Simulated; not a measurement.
# Ni2C3: a trial structure relaxed, part 3 of 4

Aim: relax Ni2C3 from this start, A-type sesquioxide type (P-3m1, No. 164), and see where it ends.

DFT PBE, scalar-relativistic, plane waves, PAW.

### Step 4. Relaxing cell and atoms

Input file input.yaml:

```yaml
crystal:
  lattice:
    - [2.5600506422, 0.0, 0.0]
    - [-1.2800253211, 2.2170688911, 0.0]
    - [0.0, 0.0, 8.0992143654]
  atoms:
    - { symbol: Ni, position: [0.3333333333, 0.6666666667, 0.1489127854] }
    - { symbol: Ni, position: [0.6666666667, 0.3333333333, 0.8510872146] }
    - { symbol: C, position: [0.0, 0.0, 0.0] }
    - { symbol: C, position: [0.3333333333, 0.6666666667, 0.4993763328] }
    - { symbol: C, position: [0.6666666667, 0.3333333333, 0.5006236672] }
basis:
  ecutwfc: 420
kpoints:
  mp_grid: { grid: [18, 18, 6] }
hamiltonian:
  xc: pbe
scf:
  occupations: { method: gaussian, width: 0.1 }
output:
  forces: true
  stress: true
  eigenvalues: true
relax:
  adjacent_minimum: "off"
  f_tol: 0.01
  max_steps: 80
  cell: { stress_tol: 0.05 }
```

On the command line:

```console
> dft run input.yaml --threads 1 --pin off --max-ram 2560MiB --backend cpu --events-out ev --progress --plain --runs-dir out
```

The log of the run:

```text
Warning: RAYON_NUM_THREADS=1 ignored (pool sized by the plan → 1); use --threads N
Engine: dft, aarch64-unknown-linux-gnu
Pseudopotentials: kind: paw
Pseudopotential: Ni, paw, valence charge 18, recommended cutoff 420 eV (normal), Ni.paw
Pseudopotential: C, paw, valence charge 4, recommended cutoff 420 eV (normal), C.paw
Functional definition: PBE
  parameter kappa = 0.804
  parameter beta = 0.06672455060314922
  exchange = pbe_x(kappa = kappa, mu = beta*pi^2/3)
  correlation = pbe_c(beta = beta)
Crystal: 5 atoms, lattice volume = 45.970 Å³
Basis set: ecut = 420 eV, 921 PW (Γ), exchange–correlation on 36×36×120 points (8 copies of the dense FFT grid, shifted against one another)
Bands: 29, of which v1, the nominal top of the filled ones, is band 24 counted from 1 (23 counted from 0)
Symmetry: 12 space group operations
Space group: P-3m1 (ITA 164), of the structure as read, at distance tolerance 3.6e-5 Å
k-points: 202 of 1944
Non-local potential: Ni, projectors of the file, l = 0: 3, l = 1: 2, l = 2: 3, l = 3: 1
Non-local potential: C, projectors of the file, l = 0: 2, l = 1: 2, l = 2: 1
PAW form: soft (Blöchl's): semilocal exchange-correlation on the pseudo side does not see the compensation charge
PAW one-centre angular grid: Ni, 590 points (default); XC on 64 Gauss nodes
PAW one-centre angular grid: C, 110 points (default); XC on 64 Gauss nodes
Initial density: superposition of atomic densities (neutral atoms: chi_scale 0, normalization atom), corrected by the library's trained network
Initial wavefunctions: pseudopotential atomic-orbital guess
Functional: x = pbe(κ = 0.804, μ = 0.2195149727645171), c = pbe(β = 0.06672455060314922)
SCF iter   1: F=—  HF=-12429.610092 eV  |F-HF|=—  |Δ(HF+E_count)|=         —  Δρ=1.27e-2  dr2=4.25e-2  ethr=1.77e-3  ⟨swp⟩=6.1  Hψ=23028  notcnv=0
preconditioner: auto → none  [metal: Δε(μ)=0.006 eV  Ē_g=8.582 eV  σ=0.100 eV  W_gap=0.04  n_scr=6 (ndim 8)  ℏωp=31.0 eV  f_vac=0.005  D(μ)=1.90/eV (n_scr^D=6)  sad-step TF]
SCF iter   2: F=—  HF=-12429.607460 eV  |F-HF|=—  |Δ(HF+E_count)|=   2.63e-3  Δρ=7.24e-3  dr2=1.82e-2  ethr=8.86e-5  ⟨swp⟩=1.2  Hψ=7620  notcnv=0
SCF iter   3: F=—  HF=-12429.605644 eV  |F-HF|=—  |Δ(HF+E_count)|=   1.82e-3  Δρ=2.08e-3  dr2=3.54e-3  ethr=3.79e-5  ⟨swp⟩=2.2  Hψ=8395  notcnv=0
SCF iter   4: F=—  HF=-12429.605078 eV  |F-HF|=—  |Δ(HF+E_count)|=   5.66e-4  Δρ=4.64e-4  dr2=7.89e-5  ethr=7.37e-6  ⟨swp⟩=2.0  Hψ=8184  notcnv=0
SCF iter   5: F=—  HF=-12429.605079 eV  |F-HF|=—  |Δ(HF+E_count)|=   7.62e-7  Δρ=7.03e-5  dr2=9.65e-7  ethr=1.64e-7  ⟨swp⟩=2.0  Hψ=9118  notcnv=0
SCF iter   6: F=—  HF=-12429.605080 eV  |F-HF|=—  |Δ(HF+E_count)|=   6.01e-7  Δρ=1.59e-5  dr2=1.31e-7  ethr=2.08e-10  ⟨swp⟩=7.9  Hψ=30537  notcnv=0
SCF iter   7: F=-12429.605080 eV  HF=-12429.605080 eV  |F-HF|=1.64e-8  |Δ(HF+E_count)|=   1.31e-8  Δρ=8.14e-6  dr2=1.47e-8  ethr=2.08e-10  ⟨swp⟩=4.4  Hψ=22132  notcnv=0
SCF 1 converged in 7 iterations: F = -12429.605080 eV  dr2 = 1.47e-8
relax step   1: F+E_penalty+E_count = -12429.60507960 eV  Δ(F+E_penalty+E_count) = +0.000e0 eV  max|allowed force component| = 4.005e-2 eV/Å  Δτ_max = 0.0000 Å  P = -0.007 GPa  Ω = 45.970 Å³  (7 SCF iters, dr2 threshold 1.00e-7 eV, accepted)
[... from here on, the SCF cycles and remarks between the steps are left out ...]
relax step   2: F+E_penalty+E_count = -12429.60720851 eV  Δ(F+E_penalty+E_count) = -2.129e-3 eV  max|allowed force component| = 5.764e-2 eV/Å  Δτ_max = 0.0140 Å  P = -0.201 GPa  Ω = 46.475 Å³  energy of the carried Pulay correction = -1.207e-3 eV  (6 SCF iters, dr2 threshold 5.00e-7 eV, accepted)
relax step   3: F+E_penalty+E_count = -12429.61702576 eV  Δ(F+E_penalty+E_count) = -9.817e-3 eV  max|allowed force component| = 1.056e-1 eV/Å  Δτ_max = 0.0666 Å  P = +0.754 GPa  Ω = 48.562 Å³  energy of the carried Pulay correction = -6.054e-3 eV  (7 SCF iters, dr2 threshold 5.00e-7 eV, accepted)
relax step   4: F+E_penalty+E_count = -12429.61322640 eV  Δ(F+E_penalty+E_count) = +3.799e-3 eV  max|allowed force component| = 1.596e-1 eV/Å  Δτ_max = 0.0576 Å  P = +0.828 GPa  Ω = 50.676 Å³  energy of the carried Pulay correction = -1.075e-2 eV  (7 SCF iters, dr2 threshold 5.00e-7 eV, accepted)
relax step   5: F+E_penalty+E_count = -12429.61853998 eV  Δ(F+E_penalty+E_count) = -5.314e-3 eV  max|allowed force component| = 3.100e-2 eV/Å  Δτ_max = 0.0346 Å  P = -0.379 GPa  Ω = 49.707 Å³  energy of the carried Pulay correction = -8.624e-3 eV  (7 SCF iters, dr2 threshold 5.00e-7 eV, accepted)
relax step   6: F+E_penalty+E_count = -12429.61848503 eV  Δ(F+E_penalty+E_count) = +5.496e-5 eV  max|allowed force component| = 7.549e-3 eV/Å  Δτ_max = 0.0074 Å  P = +0.016 GPa  Ω = 49.904 Å³  energy of the carried Pulay correction = -9.059e-3 eV  (5 SCF iters, dr2 threshold 5.00e-7 eV, accepted)
relax step   7: F+E_penalty+E_count = -12429.61840705 eV  Δ(F+E_penalty+E_count) = +7.798e-5 eV  max|allowed force component| = 7.426e-4 eV/Å  Δτ_max = 0.0004 Å  P = -0.043 GPa  Ω = 49.944 Å³  energy of the carried Pulay correction = -9.148e-3 eV  (5 SCF iters, dr2 threshold 2.21e-8 eV, accepted)
relax step   8: F+E_penalty+E_count = -12429.61844067 eV  Δ(F+E_penalty+E_count) = -3.362e-5 eV  max|allowed force component| = 3.647e-4 eV/Å  Δτ_max = 0.0003 Å  P = -0.002 GPa  Ω = 49.929 Å³  energy of the carried Pulay correction = -9.116e-3 eV  (5 SCF iters, dr2 threshold 8.37e-9 eV, accepted)
relax step   9: F+E_penalty+E_count = -12429.64189655 eV  Δ(F+E_penalty+E_count) = -2.346e-2 eV  max|allowed force component| = 2.523e-3 eV/Å  Δτ_max = 0.0000 Å  P = +0.636 GPa  Ω = 49.929 Å³  stress off target by 1.44e0 GPa  SCF on the basis re-selected at this cell (its energy is not comparable with the rows above)  (8 SCF iters)
relax step  10: F+E_penalty+E_count = -12429.64932102 eV  Δ(F+E_penalty+E_count) = -7.424e-3 eV  max|allowed force component| = 2.128e-2 eV/Å  Δτ_max = 0.0284 Å  P = +0.314 GPa  Ω = 51.261 Å³  energy of the carried Pulay correction = -3.296e-3 eV  (7 SCF iters, dr2 threshold 5.00e-7 eV, accepted)
relax step  11: F+E_penalty+E_count = -12429.65047579 eV  Δ(F+E_penalty+E_count) = -1.155e-3 eV  max|allowed force component| = 7.733e-2 eV/Å  Δτ_max = 0.0504 Å  P = +0.639 GPa  Ω = 53.455 Å³  energy of the carried Pulay correction = -1.039e-2 eV  (7 SCF iters, dr2 threshold 5.00e-7 eV, accepted)
relax step  12: F+E_penalty+E_count = -12429.64951787 eV  Δ(F+E_penalty+E_count) = +9.579e-4 eV  max|allowed force component| = 4.140e-2 eV/Å  Δτ_max = 0.0008 Å  P = -0.400 GPa  Ω = 53.794 Å³  energy of the carried Pulay correction = -1.169e-2 eV  (6 SCF iters, dr2 threshold 5.00e-7 eV, accepted)
relax step  13: F+E_penalty+E_count = -12429.65007626 eV  Δ(F+E_penalty+E_count) = -5.584e-4 eV  max|allowed force component| = 7.829e-4 eV/Å  Δτ_max = 0.0006 Å  P = +0.001 GPa  Ω = 53.689 Å³  energy of the carried Pulay correction = -1.129e-2 eV  (5 SCF iters, dr2 threshold 4.63e-7 eV, accepted)
relax step  14: F+E_penalty+E_count = -12429.66673110 eV  Δ(F+E_penalty+E_count) = -1.665e-2 eV  max|allowed force component| = 2.721e-3 eV/Å  Δτ_max = 0.0000 Å  P = +0.140 GPa  Ω = 53.689 Å³  stress off target by 6.33e-1 GPa  SCF on the basis re-selected at this cell (its energy is not comparable with the rows above)  (8 SCF iters)
relax step  15: F+E_penalty+E_count = -12429.66780138 eV  Δ(F+E_penalty+E_count) = -1.070e-3 eV  max|allowed force component| = 5.293e-3 eV/Å  Δτ_max = 0.0171 Å  P = +0.096 GPa  Ω = 54.604 Å³  energy of the carried Pulay correction = -2.096e-3 eV  (6 SCF iters, dr2 threshold 5.00e-7 eV, accepted)
relax step  16: F+E_penalty+E_count = -12429.66522950 eV  Δ(F+E_penalty+E_count) = +2.572e-3 eV  max|allowed force component| = 2.673e-2 eV/Å  Δτ_max = 0.0342 Å  P = +0.223 GPa  Ω = 56.412 Å³  energy of the carried Pulay correction = -7.089e-3 eV  (7 SCF iters, dr2 threshold 3.91e-7 eV, accepted)
relax step  17: F+E_penalty+E_count = -12429.66541107 eV  Δ(F+E_penalty+E_count) = -1.816e-4 eV  max|allowed force component| = 2.856e-3 eV/Å  Δτ_max = 0.0024 Å  P = -0.015 GPa  Ω = 56.374 Å³  energy of the carried Pulay correction = -6.968e-3 eV  (6 SCF iters, dr2 threshold 1.59e-7 eV, accepted)
relax step  18: F+E_penalty+E_count = -12429.67421637 eV  Δ(F+E_penalty+E_count) = -8.805e-3 eV  max|allowed force component| = 4.170e-3 eV/Å  Δτ_max = 0.0000 Å  P = +0.028 GPa  Ω = 56.374 Å³  stress off target by 2.50e-1 GPa  SCF on the basis re-selected at this cell (its energy is not comparable with the rows above)  (8 SCF iters)
relax step  19: F+E_penalty+E_count = -12429.67356521 eV  Δ(F+E_penalty+E_count) = +6.512e-4 eV  max|allowed force component| = 1.675e-3 eV/Å  Δτ_max = 0.0148 Å  P = +0.045 GPa  Ω = 57.227 Å³  energy of the carried Pulay correction = -1.836e-3 eV  (6 SCF iters, dr2 threshold 1.56e-7 eV, accepted)
relax step  20: F+E_penalty+E_count = -12429.67127933 eV  Δ(F+E_penalty+E_count) = +2.286e-3 eV  max|allowed force component| = 1.205e-2 eV/Å  Δτ_max = 0.0194 Å  P = +0.065 GPa  Ω = 58.371 Å³  energy of the carried Pulay correction = -4.649e-3 eV  (8 SCF iters, dr2 threshold 7.27e-8 eV, accepted)
relax step  21: F+E_penalty+E_count = -12429.67147808 eV  Δ(F+E_penalty+E_count) = -1.988e-4 eV  max|allowed force component| = 1.823e-4 eV/Å  Δτ_max = 0.0018 Å  P = -0.008 GPa  Ω = 58.301 Å³  energy of the carried Pulay correction = -4.465e-3 eV  (6 SCF iters, dr2 threshold 1.09e-8 eV, accepted)
relax step  22: F+E_penalty+E_count = -12429.67661181 eV  Δ(F+E_penalty+E_count) = -5.134e-3 eV  max|allowed force component| = 8.560e-4 eV/Å  Δτ_max = 0.0000 Å  P = +0.005 GPa  Ω = 58.301 Å³  stress off target by 1.30e-1 GPa  SCF on the basis re-selected at this cell (its energy is not comparable with the rows above)  (8 SCF iters)
relax step  23: F+E_penalty+E_count = -12429.67577394 eV  Δ(F+E_penalty+E_count) = +8.379e-4 eV  max|allowed force component| = 2.453e-4 eV/Å  Δτ_max = 0.0096 Å  P = +0.011 GPa  Ω = 58.901 Å³  energy of the carried Pulay correction = -1.238e-3 eV  (7 SCF iters, dr2 threshold 4.23e-8 eV, accepted)
relax step  24: F+E_penalty+E_count = -12429.67429341 eV  Δ(F+E_penalty+E_count) = +1.481e-3 eV  max|allowed force component| = 5.041e-3 eV/Å  Δτ_max = 0.0116 Å  P = +0.033 GPa  Ω = 59.629 Å³  energy of the carried Pulay correction = -2.875e-3 eV  (7 SCF iters, dr2 threshold 1.40e-8 eV, accepted)
relax step  25: F+E_penalty+E_count = -12429.67444976 eV  Δ(F+E_penalty+E_count) = -1.563e-4 eV  max|allowed force component| = 4.036e-4 eV/Å  Δτ_max = 0.0013 Å  P = -0.002 GPa  Ω = 59.564 Å³  energy of the carried Pulay correction = -2.722e-3 eV  (7 SCF iters, accepted)
relax step  26: F+E_penalty+E_count = -12429.67741930 eV  Δ(F+E_penalty+E_count) = -2.970e-3 eV  max|allowed force component| = 7.816e-4 eV/Å  Δτ_max = 0.0000 Å  P = -0.000 GPa  Ω = 59.564 Å³  stress off target by 6.55e-2 GPa  SCF on the basis re-selected at this cell (its energy is not comparable with the rows above)  (8 SCF iters)
relax step  27: F+E_penalty+E_count = -12429.67642866 eV  Δ(F+E_penalty+E_count) = +9.906e-4 eV  max|allowed force component| = 2.777e-3 eV/Å  Δτ_max = 0.0089 Å  P = +0.010 GPa  Ω = 60.141 Å³  energy of the carried Pulay correction = -1.160e-3 eV  (7 SCF iters, dr2 threshold 1.07e-8 eV, accepted)
relax step  28: F+E_penalty+E_count = -12429.67588555 eV  Δ(F+E_penalty+E_count) = +5.431e-4 eV  max|allowed force component| = 4.976e-3 eV/Å  Δτ_max = 0.0040 Å  P = +0.005 GPa  Ω = 60.405 Å³  energy of the carried Pulay correction = -1.720e-3 eV  (8 SCF iters, accepted)
relax step  29: F+E_penalty+E_count = -12429.67766010 eV  Δ(F+E_penalty+E_count) = -1.775e-3 eV  max|allowed force component| = 4.987e-3 eV/Å  Δτ_max = 0.0000 Å  P = +0.004 GPa  Ω = 60.405 Å³  stress off target by 3.99e-2 GPa  SCF on the basis re-selected at this cell (its energy is not comparable with the rows above)  (7 SCF iters)
basis re-selected at this cell: Δ(F+E_penalty+E_count) = -1.775e-3 eV, ΔP = -0.001 GPa vs the last step (what re-selecting the basis moved, of the pressure what is left beyond the Pulay correction that the steps carried, after the strain that the cell walked since its last selection, with what the two solves' SCF thresholds leave and, on support functions, any second-order correction that the steps lacked; it is no measure of the basis error at this ecutwfc). This SCF's stress stands 3.99e-2 GPa from its target on what of the cell is left free (relax.cell.stress_tol is 5.00e-2 GPa) and its largest allowed force component is 4.99e-3 eV/Å (relax.f_tol is 1.00e-2 eV/Å): within both
SCF converged after 7 iterations
Free energy (F): -12429.677660 eV
Harris-Foulkes:  -12429.677660 eV  (|F-HF|=3.27e-11)
Internal energy: -12429.670452 eV  (E = F + TS)
E sigma→0 (E₀):  -12429.674056 eV
Entropy (-TS):   -0.007208 eV (-1.442 meV/atom)
Fermi energy:    8.951041 eV
--- Per-component energies (eV) ---
  E_band       = -922.323086
  E_kinetic    = 831.916375
  E_local      = -18400.198544  (includes V_loc(G=0)·N_el)
  E_nonlocal   = 1354.511521
  E_hartree    = 8379.589972
  E_xc         = -312.271913
  E_vxc        = -395.342000  (∫ρ·V_xc dr)
  E_paw        = -3558.007417  (= ΣΔE_a)
  E_vpaw       = -1072.390446  (= ΣTr[D̂ρ^β])
  E_aug_tail   = 0.000901  (compensation charges beyond the density's cutoff)
  E_ewald      = -725.211346
  E_smearing   = -0.007208  (= −TS)
  E_closure    = -0.000000  (closes the sum)
  Σ components = -12429.677660   (vs F -12429.677660, Δ=0.00e0)
--- Forces (eV/Å), atoms counted from 1 ---
  atom   1  Ni    -0.00000000    -0.00000000     0.00070030
  atom   2  Ni     0.00000000     0.00000000    -0.00070030
  atom   3  C     -0.00000000     0.00000000     0.00000000
  atom   4  C     -0.00000000    -0.00000000    -0.00498708
  atom   5  C      0.00000000     0.00000000     0.00498708
  max |Σ_I F_I| component: 7.40e-17 eV/Å
--- Stress (GPa, compression-positive) ---
       -0.014569      -0.000000       0.000000
       -0.000000      -0.014569      -0.000000
        0.000000      -0.000000       0.039867
  P = ⅓ Tr σ = 0.0036 GPa (0.036 kbar)
--- Band table (eV; the first three rows and the last of 202) ---
  k-point 0: bands = ["-94.8748", "-94.8711", "-55.2739", "-55.2346", "-55.2346", "-55.2338", "-55.2316", "-55.2316", "-9.7219", "-6.7029", "0.4696", "2.0219", "4.9597", "5.0262", "5.0262", "5.9131", "5.9131", "6.2813", "6.2813", "6.9981", "7.0061", "7.0061", "7.2281", "7.2281", "7.3962", "10.0832", "13.2003", "13.2003", "14.6382"]
[... 3 lines left out ...]
--- Relaxed structure (23 steps of the walk, 23 accepted, 6 SCFs on fresh bases) ---
  F+E_penalty+E_count = -12429.67766010 eV   max|allowed force component| = 4.987e-3 eV/Å   (the final SCF, on the basis selected at the relaxed cell)
  cell:  # Å, volume = 60.4054 Å³
    - [2.5519109129845954, 0.0, -7.340588695680059e-34]
    - [-1.2759554564922977, 2.2100196788393998, 8.438146564733887e-34]
    - [-2.3223369270429647e-33, 1.7417526952822236e-33, 10.71060270682941]
  atoms:
    - { symbol: Ni, position: [0.33333333333333337, 0.6666666666666667, 0.11139429570263117] }
    - { symbol: Ni, position: [0.6666666666666667, 0.33333333333333337, 0.8886057042973688] }
    - { symbol: C, position: [1.245928176565677e-32, 9.937732946475901e-33, 3.915554288904759e-19] }
    - { symbol: C, position: [0.33333333333333337, 0.6666666666666667, 0.500009517630275] }
    - { symbol: C, position: [0.6666666666666667, 0.33333333333333337, 0.4999904823697247] }
```

Run time: 8.3 min. Hardware: 1 thread of Arm Neoverse V2, shared host; peak memory 0.54 GiB.

Step by step:

```csv
step,energy from step 1 (eV/cell),largest force component (eV/Å),pressure (GPa),volume (Å³)
1,0.0000,0.0400,-0.01,45.97
2,-0.0021,0.0576,-0.20,46.48
3,-0.0119,0.1056,0.75,48.56
4,-0.0081,0.1596,0.83,50.68
5,-0.0135,0.0310,-0.38,49.71
6,-0.0134,0.0075,0.02,49.90
7,-0.0133,0.0007,-0.04,49.94
8,-0.0134,0.0004,0.00,49.93
9,-0.0368,0.0025,0.64,49.93
10,-0.0442,0.0213,0.31,51.26
11,-0.0454,0.0773,0.64,53.45
12,-0.0444,0.0414,-0.40,53.79
13,-0.0450,0.0008,0.00,53.69
14,-0.0617,0.0027,0.14,53.69
15,-0.0627,0.0053,0.10,54.60
16,-0.0601,0.0267,0.22,56.41
17,-0.0603,0.0029,-0.01,56.37
18,-0.0691,0.0042,0.03,56.37
19,-0.0685,0.0017,0.04,57.23
20,-0.0662,0.0120,0.06,58.37
21,-0.0664,0.0002,-0.01,58.30
22,-0.0715,0.0009,0.01,58.30
23,-0.0707,0.0002,0.01,58.90
24,-0.0692,0.0050,0.03,59.63
25,-0.0694,0.0004,0.00,59.56
26,-0.0723,0.0008,0.00,59.56
27,-0.0713,0.0028,0.01,60.14
28,-0.0708,0.0050,0.00,60.41
29,-0.0726,0.0050,0.00,60.41
```

Step 1 is the start. Steps 9, 14, 18, 22, 26, 29 each repeat the geometry before them on a plane-wave basis chosen anew, so the energy can jump there without any move. The walk judges its steps with a correction for the finite basis (Pulay term) that this column leaves out, so accepted steps can climb here and lower ones be refused.

|  | before | after | change |
| --- | --- | --- | --- |
| a (Å) | 2.560 | 2.552 | -0.3 % |
| b (Å) | 2.560 | 2.552 | -0.3 % |
| c (Å) | 8.099 | 10.711 | +32.2 % |
| volume (Å³/atom) | 9.19 | 12.08 | +31.4 % |
| shortest distance (Å) | 1.478 | 1.473 | -0.3 % |
| space group (0.01 Å) | P-3m1 | P-3m1 | same |

The end holds layers, chains or molecules that no bond joins, and this functional has no dispersion term, so the space between them comes out too large.

The run keeps the 12 symmetry operations of the start, so it could not have lowered the symmetry.

(Part 3 of 4 ends here.)
